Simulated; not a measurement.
# ZrBr2Cl: what a guessed cell relaxes into, part 3 of 3

Aim: relax a trial structure of ZrBr2Cl and see where it ends.

DFT PBE, scalar-relativistic, plane waves, PAW. Earlier steps stand in the parts before.

### 6 Changed: mp_grid.grid [5, 5, 1]

File input.yaml:

```yaml
crystal:
  lattice:
    - [3.627617784, 0.0, 0.0]
    - [-1.813808892, 3.1416091562, 0.0]
    - [0.0, 0.0, 12.5323243365]
  atoms:
    - { symbol: Zr, position: [0.0, 0.0, 0.0] }
    - { symbol: Br, position: [0.0, 0.0, 0.8036292622] }
    - { symbol: Br, position: [0.0, 0.0, 0.1963707378] }
    - { symbol: Cl, position: [0.0, 0.0, 0.5] }
basis:
  ecutwfc: 420
kpoints:
  mp_grid: { grid: [5, 5, 1] }
hamiltonian:
  xc: pbe
scf:
  occupations: { method: gaussian, width: 0.1 }
output:
  forces: true
  eigenvalues: true
  stress: true
```

Run with:

```bash
$ dft run input.yaml --threads 1 --pin off --max-ram 2048MiB --backend cpu --events-out ev --progress --plain --runs-dir out
```

What it wrote (excerpt; [...] marks lines left out):

```text
Warning: RAYON_NUM_THREADS=1 ignored (pool sized by the plan → 1); use --threads N
[...]
Pseudopotentials: kind: paw
Pseudopotential: Zr, paw, valence charge 12, recommended cutoff 420 eV (normal), Zr.paw
Pseudopotential: Br, paw, valence charge 7, recommended cutoff 420 eV (normal), Br.paw
Pseudopotential: Cl, paw, valence charge 7, recommended cutoff 420 eV (normal), Cl.paw
Functional definition: PBE
[...]
Crystal: 4 atoms, lattice volume = 142.825 Å³
[...]
--- Stress (GPa, compression-positive) ---
        0.026557       0.000000       0.000000
        0.000000       0.026557       0.000000
        0.000000       0.000000       0.650412
  P = ⅓ Tr σ = 0.2345 GPa (2.345 kbar)
--- Band table (eV; the first three rows and the last of 5) ---
  k-point 0: bands = ["-47.4240", "-25.4061", "-25.3590", "-25.3590", "-12.4907", "-12.1514", "-10.9255", "-2.0033", "-0.4908", "-0.3907", "1.1458", "1.1458", "1.2721", "1.6741", "1.6741", "2.1981", "2.1981", "2.9403", "2.9403", "5.1566", "5.1566"]
[...]
```

Run time: 1.2 s. Hardware: 1 thread of Intel Xeon 6975P-C (Granite Rapids), shared host; peak memory 0.36 GiB.

| run | ending | energy change | pressure (GPa) | gap (eV) | force (eV/Å) | cycles | time |
| --- | --- | --- | --- | --- | --- | --- | --- |
| step 5 | converged | 0 | 0.0 | 0.00 | 0.00 | - | 18 s |
| variant | converged | +20.2 meV/atom | 0.2 | 0.00 | 0.03 | 9 | 1.2 s |

Changing the k-point mesh moves the energy by +20.2 meV/atom, and the largest force goes from 0.00 to 0.03 eV/Å. The energy is not variational in the mesh, so the sign tells nothing. The variant is not converged in its settings.

### 7 Outcome

This closing draws on all 3 parts. Changes of volume or cell count from the first structure of part 1.

```
                                                              quantity                                                                        value
                                symmetry at the end (tolerance 0.05 Å)                                                 space group P6/mmm (No. 191)
                                                     conventional cell  a = 3.628 Å, b = 3.628 Å, c = 12.532 Å, α = 90.00°, β = 90.00°, γ = 120.00°
                                                                volume                                                                35.71 Å³/atom
energy over the elements (uncorrected; H, N, O, F and Cl as molecules)                                                                -0.20 eV/atom
                                                       gap on the mesh                                                                 none (metal)
```

**Reading.** The space group P6/mmm (No. 191) is kept, and the volume per atom grows by 12.7 % from the first guess. A negative formation energy is needed for stability but isn't enough; other structures and compounds were not set against it here. No finished test with a distortion of lower symmetry is shown, so the end may be a saddle point. The final runs have no spin polarisation, so no magnetic state was tried and one may lie lower.
